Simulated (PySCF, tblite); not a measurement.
# C₆H₁₃NO₂: Lewis adducts

What do calculations give for the Lewis adducts of C₆H₁₃NO₂ (`COCCC(=O)N(C)C`)?

Computed with tblite 0.8.0 and PySCF 2.14.0 and routines of our own; the level stands in each step. Atoms count from 0.

## 1. The system as given

22 atoms, charge 0, multiplicity 1; geometry from: start built from the parent or by distance geometry.

## 2. Geometry optimisation with GFN2-xTB

Job settings and geometry (Å):

```
{"job": {"kind": "relax", "xc": "GFN2-xTB", "basis": "xTB"}, "charge": 0, "multiplicity": 1}
C      4.060300    -0.365000     0.127300
O      2.698500    -0.817100     0.259700
C      1.778900     0.154500    -0.129500
C      0.361800    -0.395300     0.031600
C     -0.707400     0.581000    -0.344200
O     -0.413500     1.696700    -0.796400
N     -2.028500     0.179900    -0.234300
C     -2.429500    -1.025500     0.480500
C     -3.070300     1.136200    -0.493300
H      4.202200     0.525500     0.756300
H      4.717000    -1.152600     0.456400
H      4.246600    -0.139600    -0.917200
H      1.925000     0.418200    -1.168500
H      1.896900     1.065000     0.464800
H      0.258200    -1.300900    -0.552900
H      0.219700    -0.684000     1.124700
H     -1.681400    -1.811100     0.430300
H     -2.630800    -0.793500     1.520000
H     -3.361200    -1.413400     0.030200
H     -3.410500     1.564500     0.468500
H     -3.920300     0.653200    -0.986600
H     -2.732600     1.961900    -1.133400
```

Started as:

```
> OMP_NUM_THREADS=1 python redox_run.py task.json out
```

One launch serves the whole session: the jobs run in the order shown.

The log of the run:

```text
step      E/eV     max force
  0    -830.76084    1.859
  1    -830.87012    1.679
  2    -830.89093    0.714
  3    -830.90108    0.282
  4    -830.90854    0.226
  5    -830.91649    0.298
  6    -830.92061    0.186
  7    -830.92349    0.125
  8    -830.92561    0.123
  9    -830.92718    0.127
 10    -830.92834    0.087
 11    -830.92954    0.093
 12    -830.93097    0.096
 13    -830.93246    0.113
 14    -830.93356    0.074
 15    -830.93421    0.050
 16    -830.93465    0.048
 17    -830.93502    0.064
 18    -830.93537    0.057
 19    -830.93570    0.039
 20    -830.93609    0.053
 21    -830.93657    0.052
 22    -830.93706    0.053
 23    -830.93743    0.044
 24    -830.93769    0.040
 25    -830.93790    0.035
 26    -830.93809    0.038
 27    -830.93827    0.032
 28    -830.93846    0.034
 29    -830.93870    0.039
 30    -830.93905    0.050
 31    -830.93956    0.066
 32    -830.94017    0.065
 33    -830.94081    0.060
 34    -830.94141    0.063
 35    -830.94197    0.053
 36    -830.94245    0.044
 37    -830.94285    0.042
 38    -830.94319    0.045
 39    -830.94350    0.039
 40    -830.94377    0.040
 41    -830.94401    0.034
 42    -830.94426    0.036
 43    -830.94453    0.038
 44    -830.94475    0.040
 45    -830.94484    0.037
 46    -830.94497    0.024
 47    -830.94504    0.020
 48    -830.94516    0.028
 49    -830.94526    0.033
 50    -830.94537    0.027
 51    -830.94546    0.022
 52    -830.94556    0.022
 53    -830.94565    0.026
 54    -830.94572    0.021
 55    -830.94576    0.013
 56    -830.94579    0.013
 57    -830.94582    0.014
 58    -830.94585    0.013
 59    -830.94588    0.010
 60    -830.94590    0.012
 61    -830.94594    0.018
 62    -830.94600    0.024
 63    -830.94607    0.022
 64    -830.94615    0.016
 65    -830.94622    0.021
 66    -830.94631    0.027
 67    -830.94642    0.031
 68    -830.94655    0.033
 69    -830.94667    0.030
 70    -830.94676    0.025
 71    -830.94682    0.019
 72    -830.94689    0.016
 73    -830.94695    0.017
 74    -830.94701    0.014
 75    -830.94704    0.012
 76    -830.94706    0.010
```

The steps of the relaxation: (not every step is listed)

```csv
step,energy from step 0 (eV),largest force (eV/Å)
0,0.0000,1.8594
1,-0.1093,1.6787
2,-0.1301,0.7137
3,-0.1402,0.2816
4,-0.1477,0.2263
5,-0.1556,0.2978
6,-0.1598,0.1861
7,-0.1626,0.1249
8,-0.1648,0.1229
14,-0.1727,0.0744
20,-0.1753,0.0529
26,-0.1772,0.0383
32,-0.1793,0.0652
38,-0.1823,0.0454
44,-0.1839,0.0396
50,-0.1845,0.0270
56,-0.1849,0.0131
62,-0.1852,0.0241
68,-0.1857,0.0331
71,-0.1860,0.0188
72,-0.1861,0.0164
73,-0.1861,0.0169
74,-0.1862,0.0138
75,-0.1862,0.0118
76,-0.1862,0.0099
```

Close pairs (by a distance rule), those that changed most:

```csv
bond,before (Å),after (Å),change (Å)
C3–H15,1.139,1.091,-0.048
C0–O1,1.441,1.403,-0.038
C4–N6,1.385,1.355,-0.030
C3–C4,1.496,1.519,+0.024
C4–O5,1.239,1.217,-0.022
O1–C2,1.393,1.411,+0.018
C2–H12,1.082,1.100,+0.018
N6–C7,1.458,1.442,-0.015
```

The end geometry stands in the next job.

## 3. Harmonic vibrations with GFN2-xTB

Job settings and geometry (Å):

```
{"job": {"kind": "ir", "xc": "GFN2-xTB", "basis": "xTB"}, "charge": 0, "multiplicity": 1}
C      4.015569    -0.358783     0.120522
O      2.693610    -0.799387     0.279860
C      1.745780     0.160277    -0.134955
C      0.351043    -0.414608     0.081995
C     -0.709513     0.580044    -0.359113
O     -0.422648     1.644930    -0.874130
N     -1.996887     0.207121    -0.158370
C     -2.412963    -1.001280     0.509892
C     -3.057642     1.130635    -0.495191
H      4.210443     0.541224     0.717518
H      4.658800    -1.167649     0.461482
H      4.235840    -0.133443    -0.930530
H      1.885914     0.406932    -1.197361
H      1.861145     1.090329     0.440600
H      0.262951    -1.336052    -0.497403
H      0.226056    -0.660472     1.137677
H     -1.740814    -1.827233     0.291416
H     -2.457746    -0.861671     1.595386
H     -3.408835    -1.268931     0.156839
H     -3.633120     1.393199     0.395205
H     -3.725726     0.686743    -1.236386
H     -2.602077     2.026847    -0.910770
```

The log of the run:

```text
mode    cm-1     km/mol
  1      34.5      0.58
  2      50.9      0.38
  3      73.2     10.03
  4     100.6      0.62
  5     108.0      6.04
  6     146.1      2.33
  7     163.6      2.51
  8     219.2      2.65
  9     228.8      8.93
 10     265.9      2.34
 11     295.1      0.87
 12     367.4     11.18
 13     428.3      0.47
 14     510.9      3.96
 15     540.4     12.13
 16     612.5      8.36
 17     824.9     13.19
 18     832.5      1.40
 19     985.8      4.29
 20     996.3     25.68
 21    1018.6     12.58
 22    1047.3      3.60
 23    1087.0     53.79
 24    1092.0      7.93
 25    1117.2      8.35
 26    1121.8    180.99
 27    1131.8     12.61
 28    1132.3      1.16
 29    1169.4     17.43
 30    1176.7     20.23
 31    1260.0      4.27
 32    1263.3     23.53
 33    1271.7     31.96
 34    1352.9     12.55
 35    1386.6     48.81
 36    1395.3     63.47
 37    1407.9      0.50
 38    1427.9     47.48
 39    1448.8      9.58
 40    1465.5     12.96
 41    1468.8      4.58
 42    1477.4      5.31
 43    1484.5     13.04
 44    1492.0     19.01
 45    1492.2      4.48
 46    1499.8      0.11
 47    1716.7    517.57
 48    2864.6     52.25
 49    2891.5     56.03
 50    2897.0     31.89
 51    2916.9     62.23
 52    2931.9     38.68
 53    2962.4     33.80
 54    2970.0     25.68
 55    2979.3     44.13
 56    2985.0     19.26
 57    3009.9     24.05
 58    3026.4     24.18
 59    3040.4     10.97
 60    3043.1      9.98
ZPE 488.730  H(298)-E 522.076  G(298)-E 391.770 kJ/mol  S 437.05 J/(mol K)
```

Which atoms move in the most intense modes:

| cm⁻¹ | km/mol | atoms |
| --- | --- | --- |
| 1087 | 53.8 | C3 19 %, C2 17 % |
| 1122 | 181.0 | O1 31 %, C2 19 %, C0 11 % |
| 1387 | 48.8 | H21 29 %, N6 14 %, H19 14 %, C8 13 % |
| 1395 | 63.5 | N6 15 %, H19 13 %, H20 13 %, H16 11 % |
| 1717 | 517.6 | C4 64 %, O5 33 % |
| 2865 | 52.2 | H13 50 %, H12 41 % |
| 2892 | 56.0 | H9 50 %, H11 42 % |
| 2917 | 62.2 | H11 51 %, H9 44 % |

## 4. Geometry optimisation at PBE0-D3(BJ)/ma-def2-SVP

The job, as its differences from that of step 3:

```diff
@@ -1,2 +1,2 @@
-{"job": {"kind": "ir", "xc": "GFN2-xTB", "basis": "xTB"}, "charge": 0, "multiplicity": 1}
+{"job": {"xc": "PBE0", "basis": "ma-def2-SVP", "d3": "d3bj", "grid": 1, "kind": "geom"}, "charge": 0, "multiplicity": 1}
 C      4.015569    -0.358783     0.120522
```

The log of the run:

```text
step   0  E = -440.85926881  max force = 0.014935
step   1  E = -440.86083609  max force = 0.002479
step   2  E = -440.86090113  max force = 0.000257
step   3  E = -440.86094252  max force = 0.000981
step   4  E = -440.86098299  max force = 0.001243
step   5  E = -440.86101404  max force = 0.000594
step   6  E = -440.86104639  max force = 0.000496
step   7  E = -440.86105989  max force = 0.002069
step   8  E = -440.86110869  max force = 0.001461
step   9  E = -440.86115315  max force = 0.000295
step  10  E = -440.86116413  max force = 0.000235
optimisation converged
```

It took 7 min on 1 thread of Arm Neoverse N1, shared host; peak memory 1 GiB.

The steps of the relaxation:

```
step  energy from step 0 (eV)  largest force component (eV/Å)
   0                   0.0000                          0.7680
   1                  -0.0426                          0.1275
   2                  -0.0444                          0.0132
   3                  -0.0455                          0.0504
   4                  -0.0466                          0.0639
   5                  -0.0475                          0.0305
   6                  -0.0484                          0.0255
   7                  -0.0487                          0.1064
   8                  -0.0501                          0.0751
   9                  -0.0513                          0.0152
  10                  -0.0516                          0.0121
```

Close pairs (by a distance rule), those that changed most:

```
  bond  before (Å)  after (Å)  change (Å)
C7–H18       1.090      1.103      +0.013
 C4–N6       1.355      1.367      +0.012
 C2–C3       1.524      1.513      -0.012
C8–H19       1.092      1.104      +0.011
C3–H15       1.091      1.102      +0.011
C8–H20       1.092      1.103      +0.011
C3–H14       1.092      1.103      +0.011
C0–H10       1.088      1.099      +0.010
```

The next job starts from the end point, and lists it.

```csv
at the end point,value
point group (found at 0.08 Å tolerance),C1
"rotational constants (GHz, main isotopes)","4.219, 0.683, 0.599"
dipole moment (D),2.67
```

## 5. Single point (C₆H₁₃NO₂): wB97X-D3(BJ)/ma-def2-SVP

Geometry: PBE0-D3(BJ)/ma-def2-SVP.

Job settings and geometry (Å):

```
{"job": {"kind": "sp", "xc": "wB97X", "basis": "ma-def2-SVP", "d3": "d3bj", "grid": 2}, "charge": 0, "multiplicity": 1}
C      4.019356    -0.178265    -0.322294
O      2.748975    -0.621470     0.045551
C      1.722187     0.248453    -0.346965
C      0.408481    -0.342524     0.114225
C     -0.765738     0.531117    -0.283020
O     -0.589444     1.560975    -0.916440
N     -2.014532     0.119364     0.092037
C     -2.301410    -1.068850     0.853598
C     -3.155400     0.931354    -0.255840
H      4.265610     0.795456     0.144795
H      4.749147    -0.925969     0.017566
H      4.112819    -0.064960    -1.420180
H      1.716090     0.384205    -1.445310
H      1.864820     1.254102     0.092834
H      0.296872    -1.351364    -0.316498
H      0.437045    -0.475976     1.207962
H     -1.401685    -1.668013     1.022421
H     -2.732268    -0.812747     1.837973
H     -3.033347    -1.699967     0.321143
H     -3.675096     1.285548     0.651005
H     -3.873684     0.354064    -0.862139
H     -2.808730     1.796148    -0.832500
```

The log of the run:

```text
coarse grid: 17816 points
cycle   1  E = -441.2668942528  dE =  1.534e+00  |g| = 9.595e-01  |ddm| = 5.272e+00
cycle   2  E = -441.1357305007  dE =  1.312e-01  |g| = 1.336e+00  |ddm| = 4.009e+00
cycle   3  E = -441.4614921290  dE = -3.258e-01  |g| = 1.090e-01  |ddm| = 2.427e+00
cycle   4  E = -441.4632865645  dE = -1.794e-03  |g| = 6.815e-02  |ddm| = 2.547e-01
cycle   5  E = -441.4641758344  dE = -8.893e-04  |g| = 9.982e-03  |ddm| = 1.050e-01
cycle   6  E = -441.4642088345  dE = -3.300e-05  |g| = 3.860e-03  |ddm| = 2.717e-02
cycle   7  E = -441.4642146610  dE = -5.826e-06  |g| = 1.326e-03  |ddm| = 1.629e-02
final grid: 170496 points
cycle   8  E = -441.5314301818  dE = -3.122e-05  |g| = 7.877e-03  |ddm| = 7.056e-02
cycle   9  E = -441.5314260293  dE =  4.152e-06  |g| = 9.596e-03  |ddm| = 2.023e-02
cycle  10  E = -441.5314422339  dE = -1.620e-05  |g| = 7.080e-04  |ddm| = 1.185e-02
cycle  11  E = -441.5314423316  dE = -9.773e-08  |g| = 3.793e-04  |ddm| = 1.204e-03
cycle  12  E = -441.5314423663  dE = -3.466e-08  |g| = 9.097e-05  |ddm| = 1.031e-03
cycle  13  E = -441.5314423695  dE = -3.289e-09  |g| = 3.263e-05  |ddm| = 2.351e-04
converged SCF energy = -441.5314423695
```

It took 35 s on 1 thread of Arm Neoverse N1, shared host; peak memory 1.1 GiB.

## 6. Relaxing the molecule with GFN2-xTB

This step treats C₆H₁₄NO₂−, `COCC[C@H]([O-])N(C)C`.

Job settings and geometry (Å):

```
{"job": {"kind": "relax", "xc": "GFN2-xTB", "basis": "xTB"}, "charge": -1, "multiplicity": 1}
C      4.035600    -0.184400    -0.327600
O      2.738200    -0.612800     0.022500
C      1.739600     0.240800    -0.343800
C      0.406000    -0.327900     0.093600
C     -0.769000     0.527300    -0.271700
O     -0.600400     1.559300    -0.925200
N     -2.014100     0.125200     0.081000
C     -2.290000    -1.059800     0.858600
C     -3.146400     0.924500    -0.257100
H      4.256300     0.792800     0.150100
H      4.742200    -0.929900     0.010700
H      4.104400    -0.071700    -1.420300
H      1.704900     0.386500    -1.428700
H      1.872200     1.252200     0.084000
H      0.289400    -1.334400    -0.316000
H      0.430700    -0.474100     1.229000
H     -1.400500    -1.661800     1.025400
H     -2.735800    -0.824200     1.834500
H     -3.035400    -1.694100     0.329500
H     -3.665800     1.288400     0.659900
H     -3.881200     0.366600    -0.857000
H     -2.811700     1.801000    -0.833300
H     -0.753900     0.080200    -1.260300
```

The log of the run:

```text
step      E/eV     max force
  0    -844.65134   13.388
  1    -847.07419    5.332
  2    -847.80854    2.951
  3    -848.45609    1.662
  4    -848.53609    0.944
  5    -848.66713    0.640
  6    -848.69714    0.560
  7    -848.74671    0.437
  8    -848.76776    0.469
  9    -848.80095    0.458
 10    -848.81870    0.351
 11    -848.83265    0.311
 12    -848.84372    0.308
 13    -848.85468    0.275
 14    -848.86320    0.200
 15    -848.86965    0.186
 16    -848.87634    0.210
 17    -848.88550    0.253
 18    -848.89647    0.270
 19    -848.90592    0.193
 20    -848.91319    0.200
 21    -848.91954    0.190
 22    -848.92582    0.207
 23    -848.93248    0.188
 24    -848.93829    0.141
 25    -848.94296    0.144
 26    -848.94755    0.158
 27    -848.95314    0.198
 28    -848.95937    0.221
 29    -848.96541    0.168
 30    -848.97112    0.176
 31    -848.97709    0.149
 32    -848.98384    0.165
 33    -848.98967    0.173
 34    -848.99420    0.161
 35    -848.99712    0.127
 36    -849.00087    0.134
 37    -849.00430    0.149
 38    -849.00831    0.136
 39    -849.01145    0.124
 40    -849.01465    0.120
 41    -849.01784    0.142
 42    -849.02068    0.113
 43    -849.02244    0.082
 44    -849.02350    0.075
 45    -849.02433    0.070
 46    -849.02515    0.080
 47    -849.02607    0.091
 48    -849.02725    0.092
 49    -849.02822    0.075
 50    -849.02926    0.062
 51    -849.03013    0.083
 52    -849.03093    0.079
 53    -849.03179    0.077
 54    -849.03277    0.065
 55    -849.03379    0.067
 56    -849.03488    0.092
 57    -849.03602    0.107
 58    -849.03712    0.096
 59    -849.03817    0.072
 60    -849.03927    0.079
 61    -849.04065    0.087
 62    -849.04257    0.127
 63    -849.04487    0.129
 64    -849.04671    0.084
 65    -849.04749    0.107
 66    -849.04846    0.085
 67    -849.04907    0.073
 68    -849.04999    0.053
 69    -849.05069    0.062
 70    -849.05144    0.058
 71    -849.05199    0.054
 72    -849.05248    0.050
 73    -849.05283    0.036
 74    -849.05313    0.032
 75    -849.05340    0.032
 76    -849.05368    0.036
 77    -849.05402    0.042
 78    -849.05444    0.045
 79    -849.05493    0.048
 80    -849.05554    0.053
 81    -849.05629    0.069
 82    -849.05724    0.078
 83    -849.05811    0.070
 84    -849.05890    0.058
 85    -849.05942    0.051
 86    -849.05998    0.061
 87    -849.06047    0.056
 88    -849.06109    0.048
 89    -849.06159    0.047
 90    -849.06211    0.050
 91    -849.06273    0.059
 92    -849.06358    0.069
 93    -849.06450    0.063
 94    -849.06521    0.069
 95    -849.06571    0.066
 96    -849.06636    0.057
 97    -849.06689    0.045
 98    -849.06725    0.034
 99    -849.06755    0.030
100    -849.06769    0.023
101    -849.06779    0.021
102    -849.06787    0.021
103    -849.06797    0.019
104    -849.06808    0.020
105    -849.06817    0.019
106    -849.06825    0.021
107    -849.06832    0.021
108    -849.06840    0.017
109    -849.06847    0.016
110    -849.06852    0.016
111    -849.06856    0.015
112    -849.06860    0.013
113    -849.06864    0.016
114    -849.06869    0.018
115    -849.06875    0.018
116    -849.06881    0.017
117    -849.06891    0.019
118    -849.06903    0.024
119    -849.06916    0.027
120    -849.06930    0.026
121    -849.06944    0.026
122    -849.06960    0.026
123    -849.06974    0.023
124    -849.06984    0.021
125    -849.06992    0.020
126    -849.06998    0.020
127    -849.07006    0.021
128    -849.07014    0.023
129    -849.07021    0.024
130    -849.07028    0.022
131    -849.07038    0.023
132    -849.07052    0.025
133    -849.07070    0.033
134    -849.07089    0.034
135    -849.07106    0.028
136    -849.07115    0.044
137    -849.07126    0.021
138    -849.07132    0.015
139    -849.07140    0.014
140    -849.07143    0.016
141    -849.07148    0.014
142    -849.07152    0.014
143    -849.07158    0.016
144    -849.07163    0.015
145    -849.07168    0.015
146    -849.07173    0.018
147    -849.07178    0.017
148    -849.07185    0.024
149    -849.07195    0.022
150    -849.07207    0.020
151    -849.07217    0.025
152    -849.07230    0.027
153    -849.07241    0.038
154    -849.07251    0.024
155    -849.07261    0.021
156    -849.07271    0.021
157    -849.07282    0.022
158    -849.07300    0.029
159    -849.07316    0.031
160    -849.07333    0.033
161    -849.07345    0.031
162    -849.07361    0.041
163    -849.07376    0.035
164    -849.07403    0.033
165    -849.07419    0.029
166    -849.07448    0.027
167    -849.07463    0.023
168    -849.07474    0.015
169    -849.07479    0.015
170    -849.07482    0.011
171    -849.07484    0.009
```

Along the way: (not every step is listed)

| step | energy from step 0 (eV) | largest force (eV/Å) |
| --- | --- | --- |
| 0 | 0.0000 | 13.3876 |
| 1 | -2.4229 | 5.3318 |
| 2 | -3.1572 | 2.9511 |
| 3 | -3.8048 | 1.6623 |
| 4 | -3.8847 | 0.9444 |
| 5 | -4.0158 | 0.6395 |
| 6 | -4.0458 | 0.5598 |
| 7 | -4.0954 | 0.4371 |
| 8 | -4.1164 | 0.4691 |
| 23 | -4.2811 | 0.1880 |
| 38 | -4.3570 | 0.1361 |
| 53 | -4.3804 | 0.0766 |
| 68 | -4.3986 | 0.0535 |
| 83 | -4.4068 | 0.0695 |
| 98 | -4.4159 | 0.0343 |
| 113 | -4.4173 | 0.0163 |
| 128 | -4.4188 | 0.0230 |
| 143 | -4.4202 | 0.0157 |
| 158 | -4.4217 | 0.0287 |
| 166 | -4.4231 | 0.0271 |
| 167 | -4.4233 | 0.0227 |
| 168 | -4.4234 | 0.0154 |
| 169 | -4.4235 | 0.0145 |
| 170 | -4.4235 | 0.0112 |
| 171 | -4.4235 | 0.0085 |

Close pairs (by a distance rule), those that changed most:

```csv
bond,before (Å),after (Å),change (Å)
C4–N6,1.355,1.545,+0.190
C3–C4,1.498,1.584,+0.086
C4–H22,1.085,1.159,+0.073
O1–C2,1.364,1.428,+0.064
C3–H15,1.145,1.089,-0.056
C4–O5,1.233,1.283,+0.049
C8–H19,1.115,1.097,-0.018
C0–O1,1.410,1.393,-0.018
```

The end geometry stands in the next job.

## 7. Vibrational analysis with GFN2-xTB

Job settings and geometry (Å):

```
{"job": {"kind": "ir", "xc": "GFN2-xTB", "basis": "xTB"}, "charge": -1, "multiplicity": 1}
C      4.064182     0.020868    -0.340402
O      2.892357    -0.321868     0.329948
C      1.724681     0.003748    -0.425152
C      0.460079    -0.241599     0.363847
C     -0.753966     0.315325    -0.487801
O     -0.597994     1.517272    -0.907187
N     -1.969416     0.116905     0.445073
C     -2.522434    -1.204703     0.393982
C     -2.969788     1.123515     0.211449
H      4.106942     1.098786    -0.555960
H      4.901373    -0.251359     0.305000
H      4.156109    -0.518083    -1.296667
H      1.717826    -0.595741    -1.350458
H      1.738419     1.064341    -0.709255
H      0.345447    -1.302864     0.588020
H      0.496207     0.320350     1.295789
H     -1.746910    -1.941848     0.602140
H     -3.305027    -1.304191     1.156671
H     -2.975619    -1.453037    -0.590076
H     -3.525968     1.334088     1.133034
H     -3.692822     0.845710    -0.578831
H     -2.416650     2.008214    -0.114881
H     -0.911668    -0.464137    -1.330363
```

The log of the run:

```text
mode    cm-1     km/mol
  1      37.4      5.02
  2      45.8      1.80
  3      82.7     10.97
  4     113.1      4.65
  5     116.2      5.36
  6     197.7      0.52
  7     216.5      2.23
  8     227.4      4.76
  9     242.7     13.15
 10     284.3      1.57
 11     326.7      1.79
 12     360.0     21.74
 13     406.6      2.85
 14     479.9      7.47
 15     509.4      7.22
 16     562.4     14.54
 17     766.6    160.12
 18     814.8     42.15
 19     870.5     56.78
 20     965.8    108.09
 21     975.7     75.59
 22    1028.6     57.81
 23    1040.6      1.65
 24    1087.7     12.13
 25    1091.1     58.56
 26    1106.7     50.96
 27    1133.8      0.56
 28    1139.8     16.04
 29    1163.8     19.60
 30    1172.5      7.90
 31    1208.0     60.34
 32    1220.4     13.82
 33    1224.7     27.78
 34    1258.1     14.51
 35    1290.1     92.07
 36    1307.1    216.72
 37    1339.6     23.84
 38    1368.4      5.95
 39    1401.2    240.17
 40    1407.2      5.87
 41    1408.9     19.05
 42    1471.7     11.09
 43    1475.5      0.61
 44    1479.1      2.02
 45    1492.9      3.24
 46    1494.8     12.68
 47    1501.7      0.14
 48    1505.1      8.67
 49    1506.8      1.20
 50    2124.3    495.01
 51    2698.6    155.82
 52    2759.7    226.03
 53    2832.0     53.40
 54    2835.8    141.45
 55    2876.0     80.77
 56    2883.9     47.52
 57    2893.8    260.73
 58    2898.3     27.75
 59    2945.5     18.89
 60    2956.2     91.64
 61    2980.4     63.67
 62    2991.0     99.79
 63    3003.7     61.76
ZPE 506.063  H(298)-E 539.120  G(298)-E 410.061 kJ/mol  S 432.87 J/(mol K)
```

The strongest bands and the atoms that carry them (share of the mass-weighted mode):

| cm⁻¹ | km/mol | atoms |
| --- | --- | --- |
| 767 | 160.1 | C4 61 % |
| 1307 | 216.7 | C4 32 %, O5 21 %, H12 14 %, H22 11 % |
| 1401 | 240.2 | H22 35 %, C4 16 % |
| 2124 | 495.0 | H22 95 % |
| 2699 | 155.8 | H18 91 % |
| 2760 | 226.0 | H20 89 % |
| 2836 | 141.4 | H11 60 %, H9 25 % |
| 2894 | 260.7 | H17 67 %, H19 24 % |

(Continued in part 2 of 2.)
